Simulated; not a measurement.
# Al2BiB4: one candidate structure, part 2 of 2

Aim: relax Al2BiB4 from this start, K2NiF4 type (I4/mmm, No. 139), and see where it ends.

DFT PBE, scalar-relativistic, plane waves, PAW. The steps go on from the part before.

**4. Relaxing cell and atoms**

Input file input.yaml:

```yaml
crystal:
  lattice:
    - [-2.2871433779, 2.2871433779, 5.890504948]
    - [2.2871433779, -2.2871433779, 5.890504948]
    - [2.2871433779, 2.2871433779, -5.890504948]
  atoms:
    - { symbol: Al, position: [0.3933403844, 0.3933403844, 0.0] }
    - { symbol: Al, position: [0.6066596156, 0.6066596156, 0.0] }
    - { symbol: B, position: [0.5, 0.0, 0.5] }
    - { symbol: B, position: [0.0, 0.5, 0.5] }
    - { symbol: B, position: [0.2143576202, 0.2143576202, 0.0] }
    - { symbol: B, position: [0.7856423798, 0.7856423798, 0.0] }
    - { symbol: Bi, position: [0.0, 0.0, 0.0] }
basis:
  ecutwfc: 420
kpoints:
  mp_grid: { grid: [12, 12, 12] }
hamiltonian:
  xc: pbe
scf:
  occupations: { method: gaussian, width: 0.1 }
output:
  forces: true
  stress: true
  eigenvalues: true
relax:
  adjacent_minimum: "off"
  f_tol: 0.01
  max_steps: 80
  cell: { stress_tol: 0.05 }
```

On the command line:

```bash
> dft run input.yaml --threads 1 --pin off --max-ram 2560MiB --backend cpu --events-out ev --progress --plain --runs-dir out
```

The program printed:

```text
Warning: RAYON_NUM_THREADS=1 ignored (pool sized by the plan → 1); use --threads N
basis.fft_grid_basis auto: the FFT boxes are laid along the combinations [[1, 0, 1], [0, 1, 1], [0, 0, 1]] of the cell's own vectors, 4.574, 4.574 and 6.720 Å long. The dense box has 32×32×45 points. Along the cell's own vectors, as sized, it would have 45×45×45, 1.98 times as many. Of the 16 symmetry operations that the crystal satisfies within crystal.symmetry.tolerance (time reversal apart; of a slab, those that keep its plane) the dense box along the cell's own vectors carries 16, and the one as laid loses 12 of those. basis.fft_grid_basis: typed keeps the cell's own vectors: state it where this run's energies or levels are differenced outside the engine with another run's, or held beside a run that keeps those vectors.
Engine: dft, aarch64-unknown-linux-gnu
Pseudopotentials: kind: paw
Pseudopotential: Al, paw, valence charge 3, recommended cutoff 420 eV (normal), Al.paw
Pseudopotential: B, paw, valence charge 3, recommended cutoff 420 eV (normal), B.paw
Pseudopotential: Bi, paw, valence charge 15, recommended cutoff 420 eV (normal), Bi.paw
Functional definition: PBE
  parameter kappa = 0.804
  parameter beta = 0.06672455060314922
  exchange = pbe_x(kappa = kappa, mu = beta*pi^2/3)
  correlation = pbe_c(beta = beta)
Crystal: 7 atoms, lattice volume = 123.254 Å³
Basis set: ecut = 420 eV, 2387 PW (Γ), FFT grids on a1+a3, a2+a3, a3, exchange–correlation on 64×64×90 points (8 copies of the dense FFT grid, shifted against one another)
Bands: 24, of which v1, the nominal top of the filled ones, is band 17 counted from 1 (16 counted from 0)
Symmetry: 16 space group operations
Space group: I4/mmm (ITA 139), of the structure as read, at distance tolerance 5.0e-5 Å
k-points: 163 of 1728
Non-local potential: Al, projectors of the file, l = 0: 2, l = 1: 2, l = 2: 1
Non-local potential: B, projectors of the file, l = 0: 2, l = 1: 2, l = 2: 1
Non-local potential: Bi, projectors of the file, l = 0: 2, l = 1: 2, l = 2: 2, l = 3: 2
PAW form: soft (Blöchl's): semilocal exchange-correlation on the pseudo side does not see the compensation charge
PAW one-centre angular grid: Al, 110 points (default); XC on 64 Gauss nodes
PAW one-centre angular grid: B, 110 points (default); XC on 64 Gauss nodes
PAW one-centre angular grid: Bi, 590 points (default); XC on 64 Gauss nodes
Initial density: superposition of atomic densities (neutral atoms: chi_scale 0, normalization atom), corrected by the library's trained network
Initial wavefunctions: pseudopotential atomic-orbital guess
Functional: x = pbe(κ = 0.804, μ = 0.2195149727645171), c = pbe(β = 0.06672455060314922)
SCF iter   1: F=—  HF=-14081.936655 eV  |F-HF|=—  |Δ(HF+E_count)|=         —  Δρ=4.44e-3  dr2=2.95e-2  ethr=1.77e-3  ⟨swp⟩=6.6  Hψ=20068  notcnv=0
preconditioner: auto → Kerker (q_TF=auto, 2.190 Å⁻¹)  [metal: Δε(μ)=0.001 eV  Ē_g=6.760 eV  σ=0.100 eV  W_gap=0.01  n_scr=24 (ndim 8)  ℏωp=16.0 eV  f_vac=0.000  D(μ)=3.66/eV (n_scr^D=32)]
SCF iter   2: F=—  HF=-14081.933911 eV  |F-HF|=—  |Δ(HF+E_count)|=   2.74e-3  Δρ=2.44e-3  dr2=7.92e-3  ethr=8.95e-5  ⟨swp⟩=1.0  Hψ=5223  notcnv=0  defer=1
SCF iter   3: F=—  HF=-14081.932864 eV  |F-HF|=—  |Δ(HF+E_count)|=   1.05e-3  Δρ=5.33e-4  dr2=1.09e-3  ethr=2.40e-5  ⟨swp⟩=2.5  Hψ=5297  notcnv=0  defer=1
SCF iter   4: F=—  HF=-14081.932747 eV  |F-HF|=—  |Δ(HF+E_count)|=   1.18e-4  Δρ=1.77e-4  dr2=5.04e-5  ethr=3.29e-6  ⟨swp⟩=1.6  Hψ=4593  notcnv=0  defer=1
SCF iter   5: F=—  HF=-14081.932785 eV  |F-HF|=—  |Δ(HF+E_count)|=   3.80e-5  Δρ=3.82e-5  dr2=3.15e-6  ethr=1.53e-7  ⟨swp⟩=2.3  Hψ=5325  notcnv=0  defer=1
SCF iter   6: F=—  HF=-14081.932785 eV  |F-HF|=—  |Δ(HF+E_count)|=   7.85e-7  Δρ=1.37e-5  dr2=3.92e-7  ethr=9.54e-9  ⟨swp⟩=2.6  Hψ=6119  notcnv=0  defer=1
SCF iter   7: F=-14081.932786 eV  HF=-14081.932786 eV  |F-HF|=1.07e-8  |Δ(HF+E_count)|=   2.27e-7  Δρ=3.78e-6  dr2=3.70e-8  ethr=3.03e-10  ⟨swp⟩=9.6  Hψ=18778  notcnv=0
SCF 1 converged in 7 iterations: F = -14081.932786 eV  dr2 = 3.70e-8
relax step   1: F+E_penalty+E_count = -14081.93278571 eV  Δ(F+E_penalty+E_count) = +0.000e0 eV  max|allowed force component| = 9.679e-2 eV/Å  Δτ_max = 0.0000 Å  P = +0.473 GPa  Ω = 123.254 Å³  (7 SCF iters, dr2 threshold 1.00e-7 eV, accepted)
Crystal: 7 atoms, lattice volume = 124.779 Å³
Basis set: ecut = 420 eV, 2403 PW (Γ), FFT grids on a1+a3, a2+a3, a3, exchange–correlation on 64×64×90 points (8 copies of the dense FFT grid, shifted against one another)
Initial density: handed on by an earlier stage of this run
Initial wavefunctions: those handed on with the density
iter 1 solved again at ethr=2.74e-5 eV; its pass at ethr=3.10e-3 eV (dr2=9.04e-3 eV) is discarded
SCF iter   1: F=—  HF=-14081.942560 eV  |F-HF|=—  |Δ(HF+E_count)|=         —  Δρ=1.74e-3  dr2=9.20e-3  ethr=2.74e-5  ⟨swp⟩=1.0  Hψ=22888  notcnv=0
preconditioner: auto → Kerker (q_TF=auto, 2.186 Å⁻¹)  [metal: Δε(μ)=0.003 eV  Ē_g=6.695 eV  σ=0.100 eV  W_gap=0.02  n_scr=24 (ndim 8)  ℏωp=15.9 eV  f_vac=0.000  D(μ)=3.86/eV (n_scr^D=32)]
SCF iter   2: F=—  HF=-14081.941251 eV  |F-HF|=—  |Δ(HF+E_count)|=   1.31e-3  Δρ=8.77e-4  dr2=2.15e-3  ethr=2.74e-5  ⟨swp⟩=1.0  Hψ=3912  notcnv=0
SCF iter   3: F=—  HF=-14081.940862 eV  |F-HF|=—  |Δ(HF+E_count)|=   3.90e-4  Δρ=9.02e-5  dr2=9.72e-6  ethr=6.52e-6  ⟨swp⟩=2.1  Hψ=5118  notcnv=0
SCF iter   4: F=—  HF=-14081.940894 eV  |F-HF|=—  |Δ(HF+E_count)|=   3.28e-5  Δρ=1.63e-5  dr2=3.44e-7  ethr=2.95e-8  ⟨swp⟩=2.0  Hψ=6384  notcnv=0
iter 5 did not close the SCF: its close was put off for the readings that it lacked (scf_convergence_deferred on its scf_iter line)
SCF iter   5: F=-14081.940895 eV  HF=-14081.940895 eV  |F-HF|=4.06e-8  |Δ(HF+E_count)|=   2.66e-7  Δρ=4.84e-6  dr2=3.89e-8  ethr=1.04e-9  ⟨swp⟩=2.0  Hψ=6357  notcnv=0
SCF iter   6: F=-14081.940895 eV  HF=-14081.940895 eV  |F-HF|=3.39e-9  |Δ(HF+E_count)|=   4.69e-8  Δρ=1.45e-6  dr2=4.42e-9  ethr=1.18e-10  ⟨swp⟩=2.6  Hψ=13553  notcnv=0
the search or the solves at the SCF's close seem to have found levels that the self-consistency loop had missed (the run counts 1). By its estimate they hold under 1e-12 electrons; where the run keeps them, the occupations were computed again with them
SCF 2 converged in 6 iterations: F = -14081.940895 eV  dr2 = 4.42e-9
relax step   2: F+E_penalty+E_count = -14081.94089466 eV  Δ(F+E_penalty+E_count) = -8.109e-3 eV  max|allowed force component| = 1.547e-2 eV/Å  Δτ_max = 0.0058 Å  P = -0.238 GPa  Ω = 124.779 Å³  energy of the carried Pulay correction = -7.958e-4 eV  (6 SCF iters, dr2 threshold 7.00e-7 eV, accepted)
Crystal: 7 atoms, lattice volume = 124.362 Å³
iter 1 solved again at ethr=6.74e-7 eV; its pass at ethr=3.10e-3 eV (dr2=2.22e-4 eV) is discarded
SCF iter   1: F=—  HF=-14081.941478 eV  |F-HF|=—  |Δ(HF+E_count)|=         —  Δρ=3.05e-4  dr2=2.57e-4  ethr=6.74e-7  ⟨swp⟩=2.2  Hψ=21825  notcnv=0
preconditioner: auto → Kerker (q_TF=auto, 2.187 Å⁻¹)  [metal: Δε(μ)=0.006 eV  Ē_g=6.708 eV  σ=0.100 eV  W_gap=0.03  n_scr=24 (ndim 8)  ℏωp=16.0 eV  f_vac=0.000  D(μ)=3.96/eV (n_scr^D=32)]
SCF iter   2: F=—  HF=-14081.941436 eV  |F-HF|=—  |Δ(HF+E_count)|=   4.20e-5  Δρ=1.51e-4  dr2=6.20e-5  ethr=6.74e-7  ⟨swp⟩=1.0  Hψ=3939  notcnv=0
SCF iter   3: F=—  HF=-14081.941452 eV  |F-HF|=—  |Δ(HF+E_count)|=   1.56e-5  Δρ=2.11e-5  dr2=9.35e-7  ethr=1.88e-7  ⟨swp⟩=2.2  Hψ=5230  notcnv=0
iter 4 did not close the SCF: its close was put off for the readings that it lacked (scf_convergence_deferred on its scf_iter line)
SCF iter   4: F=-14081.941452 eV  HF=-14081.941452 eV  |F-HF|=2.01e-9  |Δ(HF+E_count)|=   5.57e-8  Δρ=6.03e-6  dr2=6.46e-8  ethr=2.83e-9  ⟨swp⟩=2.0  Hψ=5616  notcnv=0
iter 5 did not close the SCF: its close was put off for the readings that it lacked (scf_convergence_deferred on its scf_iter line)
SCF iter   5: F=-14081.941452 eV  HF=-14081.941452 eV  |F-HF|=2.03e-9  |Δ(HF+E_count)|=   1.61e-8  Δρ=1.63e-6  dr2=5.91e-9  ethr=1.96e-10  ⟨swp⟩=2.2  Hψ=5829  notcnv=0
SCF iter   6: F=-14081.941452 eV  HF=-14081.941452 eV  |F-HF|=1.55e-10  |Δ(HF+E_count)|=   3.27e-9  Δρ=4.68e-7  dr2=6.58e-10  ethr=1.79e-11  ⟨swp⟩=2.0  Hψ=11378  notcnv=0
the search or the solves at the SCF's close seem to have found levels that the self-consistency loop had missed (the run counts 1). By its estimate they hold under 1e-12 electrons; where the run keeps them, the occupations were computed again with them
SCF 3 converged in 6 iterations: F = -14081.941452 eV  dr2 = 6.58e-10
relax step   3: F+E_penalty+E_count = -14081.94145175 eV  Δ(F+E_penalty+E_count) = -5.571e-4 eV  max|allowed force component| = 1.527e-2 eV/Å  Δτ_max = 0.0010 Å  P = -0.032 GPa  Ω = 124.362 Å³  energy of the carried Pulay correction = -5.793e-4 eV  (6 SCF iters, dr2 threshold 1.52e-7 eV, accepted)
Crystal: 7 atoms, lattice volume = 124.317 Å³
iter 1 solved again at ethr=2.76e-8 eV; its pass at ethr=3.10e-3 eV (dr2=9.09e-6 eV) is discarded
SCF iter   1: F=—  HF=-14081.941464 eV  |F-HF|=—  |Δ(HF+E_count)|=         —  Δρ=8.37e-5  dr2=9.82e-6  ethr=2.76e-8  ⟨swp⟩=2.5  Hψ=22015  notcnv=0
preconditioner: auto → Kerker (q_TF=auto, 2.187 Å⁻¹)  [metal: Δε(μ)=0.004 eV  Ē_g=6.710 eV  σ=0.100 eV  W_gap=0.02  n_scr=24 (ndim 8)  ℏωp=16.0 eV  f_vac=0.000  D(μ)=3.93/eV (n_scr^D=32)]
SCF iter   2: F=—  HF=-14081.941499 eV  |F-HF|=—  |Δ(HF+E_count)|=   3.51e-5  Δρ=4.75e-5  dr2=3.05e-6  ethr=2.76e-8  ⟨swp⟩=1.0  Hψ=3920  notcnv=0
SCF iter   3: F=—  HF=-14081.941498 eV  |F-HF|=—  |Δ(HF+E_count)|=   6.75e-7  Δρ=5.29e-6  dr2=6.10e-8  ethr=9.25e-9  ⟨swp⟩=2.3  Hψ=5054  notcnv=0
iter 4 did not close the SCF: its close was put off for the readings that it lacked (scf_convergence_deferred on its scf_iter line)
SCF iter   4: F=-14081.941498 eV  HF=-14081.941498 eV  |F-HF|=2.76e-10  |Δ(HF+E_count)|=   1.02e-8  Δρ=1.32e-6  dr2=2.80e-9  ethr=1.85e-10  ⟨swp⟩=2.1  Hψ=5473  notcnv=0
iter 5 did not close the SCF: its close was put off for the readings that it lacked (scf_convergence_deferred on its scf_iter line)
SCF iter   5: F=-14081.941498 eV  HF=-14081.941498 eV  |F-HF|=4.73e-11  |Δ(HF+E_count)|=  1.69e-10  Δρ=3.67e-7  dr2=2.93e-10  ethr=8.48e-12  ⟨swp⟩=2.5  Hψ=6481  notcnv=0
SCF iter   6: F=-14081.941498 eV  HF=-14081.941498 eV  |F-HF|=1.27e-11  |Δ(HF+E_count)|=  8.91e-11  Δρ=1.12e-7  dr2=3.22e-11  ethr=1.00e-12  ⟨swp⟩=1.8  Hψ=10962  notcnv=0
SCF 4 converged in 6 iterations: F = -14081.941498 eV  dr2 = 3.22e-11
relax step   4: F+E_penalty+E_count = -14081.94149806 eV  Δ(F+E_penalty+E_count) = -4.631e-5 eV  max|allowed force component| = 1.552e-3 eV/Å  Δτ_max = 0.0011 Å  P = -0.001 GPa  Ω = 124.317 Å³  energy of the carried Pulay correction = -5.555e-4 eV  (6 SCF iters, dr2 threshold 1.46e-8 eV, accepted)
Initial wavefunctions: pseudopotential atomic-orbital guess (no wavefunctions were taken with the density)
iter 1 solved again at ethr=5.30e-8 eV; its pass at ethr=3.10e-3 eV (dr2=1.75e-5 eV) is discarded
SCF iter   1: F=—  HF=-14081.942056 eV  |F-HF|=—  |Δ(HF+E_count)|=         —  Δρ=4.79e-5  dr2=1.09e-7  ethr=5.30e-8  ⟨swp⟩=4.0  Hψ=32675  notcnv=0
SCF iter   2: F=—  HF=-14081.942111 eV  |F-HF|=—  |Δ(HF+E_count)|=   5.50e-5  Δρ=2.44e-5  dr2=2.77e-8  ethr=3.29e-10  ⟨swp⟩=2.0  Hψ=5949  notcnv=0
SCF iter   3: F=—  HF=-14081.942117 eV  |F-HF|=—  |Δ(HF+E_count)|=   5.92e-6  Δρ=1.64e-6  dr2=5.10e-10  ethr=8.38e-11  ⟨swp⟩=2.0  Hψ=5803  notcnv=0
SCF iter   4: F=—  HF=-14081.942117 eV  |F-HF|=—  |Δ(HF+E_count)|=   1.89e-8  Δρ=3.03e-7  dr2=7.42e-11  ethr=1.55e-12  ⟨swp⟩=2.3  Hψ=6180  notcnv=0
iter 5 did not close the SCF: its close was put off for the readings that it lacked (scf_convergence_deferred on its scf_iter line)
SCF iter   5: F=-14081.942117 eV  HF=-14081.942117 eV  |F-HF|=5.46e-12  |Δ(HF+E_count)|=  4.55e-11  Δρ=5.06e-8  dr2=3.38e-12  ethr=1.00e-12  ⟨swp⟩=1.0  Hψ=3912  notcnv=0
SCF iter   6: F=-14081.942117 eV  HF=-14081.942117 eV  |F-HF|=3.64e-12  |Δ(HF+E_count)|=  7.28e-12  Δρ=8.84e-9  dr2=1.95e-13  ethr=1.00e-12  ⟨swp⟩=3.1  Hψ=12139  notcnv=0
SCF 5 converged in 6 iterations: F = -14081.942117 eV  dr2 = 1.95e-13
relax step   5: F+E_penalty+E_count = -14081.94211679 eV  Δ(F+E_penalty+E_count) = -6.187e-4 eV  max|allowed force component| = 1.393e-3 eV/Å  Δτ_max = 0.0000 Å  P = +0.003 GPa  Ω = 124.317 Å³  stress off target by 1.22e-2 GPa  SCF on the basis re-selected at this cell (its energy is not comparable with the rows above)  (6 SCF iters)
basis re-selected at this cell: Δ(F+E_penalty+E_count) = -6.187e-4 eV, ΔP = +0.004 GPa vs the last step (what re-selecting the basis moved, of the pressure what is left beyond the Pulay correction that the steps carried, after the strain that the cell walked since its last selection, with what the two solves' SCF thresholds leave and, on support functions, any second-order correction that the steps lacked; it is no measure of the basis error at this ecutwfc). This SCF's stress stands 1.22e-2 GPa from its target on what of the cell is left free (relax.cell.stress_tol is 5.00e-2 GPa) and its largest allowed force component is 1.39e-3 eV/Å (relax.f_tol is 1.00e-2 eV/Å): within both
SCF converged after 6 iterations
Free energy (F): -14081.942117 eV
Harris-Foulkes:  -14081.942117 eV  (|F-HF|=3.64e-12)
Internal energy: -14081.922454 eV  (E = F + TS)
E sigma→0 (E₀):  -14081.932285 eV
Entropy (-TS):   -0.019663 eV (-2.809 meV/atom)
Fermi energy:    6.078646 eV
--- Per-component energies (eV) ---
  E_band       = -133.697459
  E_kinetic    = 504.294976
  E_local      = -2276.259179  (includes V_loc(G=0)·N_el)
  E_nonlocal   = 640.836167
  E_hartree    = 819.881217
  E_xc         = -344.479074
  E_vxc        = -335.558891  (∫ρ·V_xc dr)
  E_paw        = -11914.236202  (= ΣΔE_a)
  E_vpaw       = -306.772535  (= ΣTr[D̂ρ^β])
  E_aug_tail   = -0.000447  (compensation charges beyond the density's cutoff)
  E_ewald      = -1511.959912
  E_smearing   = -0.019663  (= −TS)
  E_closure    = -0.000000  (closes the sum)
  Σ components = -14081.942117   (vs F -14081.942117, Δ=0.00e0)
--- Forces (eV/Å), atoms counted from 1 ---
  atom   1  Al    -0.00000000    -0.00000000    -0.00139325
  atom   2  Al     0.00000000    -0.00000000     0.00139325
  atom   3  B      0.00000000     0.00000000     0.00000000
  atom   4  B      0.00000000     0.00000000     0.00000000
  atom   5  B     -0.00000000    -0.00000000     0.00105582
  atom   6  B     -0.00000000    -0.00000000    -0.00105582
  atom   7  Bi    -0.00000000     0.00000000     0.00000000
  max |Σ_I F_I| component: 2.78e-17 eV/Å
--- Stress (GPa, compression-positive) ---
        0.010267       0.000000       0.000000
        0.000000       0.010267       0.000000
        0.000000       0.000000      -0.012191
  P = ⅓ Tr σ = 0.0028 GPa (0.028 kbar)
--- Band table (eV; the first three rows and the last of 163) ---
  k-point 0: bands = ["-16.8660", "-16.7525", "-16.6975", "-16.6634", "-16.6634", "-7.0816", "-0.8464", "0.1176", "0.5962", "1.0774", "1.0774", "1.2242", "1.6922", "5.2865", "5.2865", "5.7285", "5.7285", "6.5372", "7.1406", "7.3127", "8.3942", "8.9099", "8.9099", "10.4892"]
  k-point 1: bands = ["-16.8655", "-16.7522", "-16.6983", "-16.6637", "-16.6637", "-7.0201", "-0.9415", "-0.0440", "0.1544", "0.3785", "1.1373", "2.0758", "2.5363", "4.9673", "4.9755", "5.5426", "5.8300", "6.8372", "7.0817", "7.2609", "8.5657", "8.9026", "8.9268", "10.2056"]
  k-point 2: bands = ["-16.8641", "-16.7513", "-16.7005", "-16.6646", "-16.6646", "-6.8447", "-1.3942", "-0.4035", "-0.2242", "0.1736", "1.0549", "3.3773", "3.7091", "3.7495", "4.4267", "6.1296", "6.1938", "6.8961", "7.1079", "7.2789", "7.7478", "8.9694", "9.6128", "9.6351"]
  k-point 162: bands = ["-16.8660", "-16.7524", "-16.6975", "-16.6633", "-16.6633", "-7.0103", "-2.0728", "-0.1456", "0.9794", "0.9794", "1.6642", "2.6244", "3.1988", "4.7828", "4.9788", "5.6684", "5.6684", "6.2187", "6.2187", "6.7853", "8.4923", "8.4923", "8.5100", "9.4505"]
--- Relaxed structure (4 steps of the walk, 4 accepted, 1 SCFs on fresh bases) ---
  F+E_penalty+E_count = -14081.94211679 eV   max|allowed force component| = 1.393e-3 eV/Å   (the final SCF, on the basis selected at the relaxed cell)
  cell:  # Å, volume = 124.3166 Å³
    - [-2.30412149170334, 2.30412149170334, 5.854076933325482]
    - [2.30412149170334, -2.30412149170334, 5.854076933325482]
    - [2.30412149170334, 2.30412149170334, -5.854076933325482]
  atoms:
    - { symbol: Al, position: [0.39377559795144335, 0.39377559795144335, 4.6255724094638334e-35] }
    - { symbol: Al, position: [0.6062244020485565, 0.6062244020485565, 3.7707578906485707e-35] }
    - { symbol: B, position: [0.49999999999999994, -7.888255387683156e-21, 0.49999999999999994] }
    - { symbol: B, position: [-7.888255387683195e-21, 0.49999999999999994, 0.49999999999999994] }
    - { symbol: B, position: [0.2140702866947704, 0.2140702866947704, -2.0677368135843515e-34] }
    - { symbol: B, position: [0.7859297133052294, 0.7859297133052294, -1.7437393872427042e-34] }
    - { symbol: Bi, position: [-7.888255387683153e-21, -7.888255387683024e-21, 9.05974802693093e-35] }
```

Run time: 2.4 min. Hardware: 1 thread of Arm Neoverse V1, shared host; peak memory 0.65 GiB.

Step by step:

| step | E - E(step 1) (eV/cell) | largest force component (eV/Å) | pressure (GPa) | volume (Å³) |
| --- | --- | --- | --- | --- |
| 1 | 0.0000 | 0.0968 | 0.47 | 123.25 |
| 2 | -0.0081 | 0.0155 | -0.24 | 124.78 |
| 3 | -0.0087 | 0.0153 | -0.03 | 124.36 |
| 4 | -0.0087 | 0.0016 | 0.00 | 124.32 |
| 5 | -0.0093 | 0.0014 | 0.00 | 124.32 |

Step 1 is the start. Step 5 repeats the geometry before it on a plane-wave basis chosen anew for that cell, so its energy need not be comparable with the rows above.

Lengths and angles in the start's conventional setting:

|  | before | after | change |
| --- | --- | --- | --- |
| a (Å) | 4.574 | 4.608 | +0.7 % |
| b (Å) | 4.574 | 4.608 | +0.7 % |
| c (Å) | 11.781 | 11.708 | -0.6 % |
| volume (Å³/atom) | 17.61 | 17.76 | +0.9 % |
| shortest distance (Å) | 2.109 | 2.104 | -0.2 % |
| space group (0.01 Å) | I4/mmm | I4/mmm | same |

Forces and stress were held to the start's 16 operations: a distortion of lower symmetry was not tested.

**5. Variant: occupations.width 0.025**

Input file input.yaml:

```yaml
crystal:
  lattice:
    - [-2.3041214917, 2.3041214917, 5.8540769333]
    - [2.3041214917, -2.3041214917, 5.8540769333]
    - [2.3041214917, 2.3041214917, -5.8540769333]
  atoms:
    - { symbol: Al, position: [0.393775598, 0.393775598, 0.0] }
    - { symbol: Al, position: [0.606224402, 0.606224402, 0.0] }
    - { symbol: B, position: [0.5, 0.0, 0.5] }
    - { symbol: B, position: [0.0, 0.5, 0.5] }
    - { symbol: B, position: [0.2140702867, 0.2140702867, 0.0] }
    - { symbol: B, position: [0.7859297133, 0.7859297133, 0.0] }
    - { symbol: Bi, position: [0.0, 0.0, 0.0] }
basis:
  ecutwfc: 420
kpoints:
  mp_grid: { grid: [12, 12, 12] }
hamiltonian:
  xc: pbe
scf:
  occupations: { method: gaussian, width: 0.025 }
output:
  forces: true
  eigenvalues: true
  stress: true
```

On the command line:

```bash
> dft run input.yaml --threads 1 --pin off --max-ram 2560MiB --backend cpu --events-out ev --progress --plain --runs-dir out
```

The program printed, cut to the lines that bear on the results:

```text
Warning: RAYON_NUM_THREADS=1 ignored (pool sized by the plan → 1); use --threads N
[...]
Pseudopotentials: kind: paw
Pseudopotential: Al, paw, valence charge 3, recommended cutoff 420 eV (normal), Al.paw
Pseudopotential: B, paw, valence charge 3, recommended cutoff 420 eV (normal), B.paw
Pseudopotential: Bi, paw, valence charge 15, recommended cutoff 420 eV (normal), Bi.paw
Functional definition: PBE
[...]
Crystal: 7 atoms, lattice volume = 124.317 Å³
[...]
  atom   4  B      0.00000000     0.00000000     0.00000000
  atom   5  B      0.00000000     0.00000000     0.00927602
  atom   6  B     -0.00000000    -0.00000000    -0.00927602
  atom   7  Bi    -0.00000000     0.00000000    -0.00000000
[...]
--- Stress (GPa, compression-positive) ---
       -0.048431       0.000000       0.000000
        0.000000      -0.048431       0.000000
        0.000000       0.000000       0.025581
  P = ⅓ Tr σ = -0.0238 GPa (-0.238 kbar)
--- Band table (eV; the first three rows and the last of 163) ---
[... band rows left out ...]
[...]
```

Wall time 25 s (1 thread of Arm Neoverse V1, shared host); peak memory 0.61 GiB.

| run | ending | energy change | pressure (GPa) | gap (eV) | force (eV/Å) | cycles | time |
| --- | --- | --- | --- | --- | --- | --- | --- |
| step 4 | converged | 0 | 0.0 | 0.00 | 0.00 | - | 2.4 min |
| variant | converged | 0.0 meV/atom (σ→0) | 0.0 | 0.00 | 0.02 | 6 | 25 s |

Changing the smearing moves the energy by 0.0 meV/atom (σ→0 values), and the largest force goes from 0.00 to 0.02 eV/Å.

**6. Results**

This closing draws on all 2 parts. Changes of volume or cell count from the first structure of part 1.

Formation energies count from the elements, computed with the same settings in runs not shown here.

```
                          quantity                                                                       value
               cell (conventional)  a = 4.608 Å, b = 4.608 Å, c = 11.708 Å, α = 90.00°, β = 90.00°, γ = 90.00°
                       space group                                                            I4/mmm (No. 139)
                            volume                                                               17.76 Å³/atom
                   gap on the mesh                                                                none (metal)
formation energy from the elements                                                              +1.898 eV/atom
```

What this shows: The space group stayed I4/mmm, and from the first guess the volume went from 11.80 to 17.76 Å³/atom. The formation energy of +1.90 eV/atom is positive, so the elements lie lower than this structure; another structure of the compound can lie lower. Spin-orbit coupling is left out for Bi.
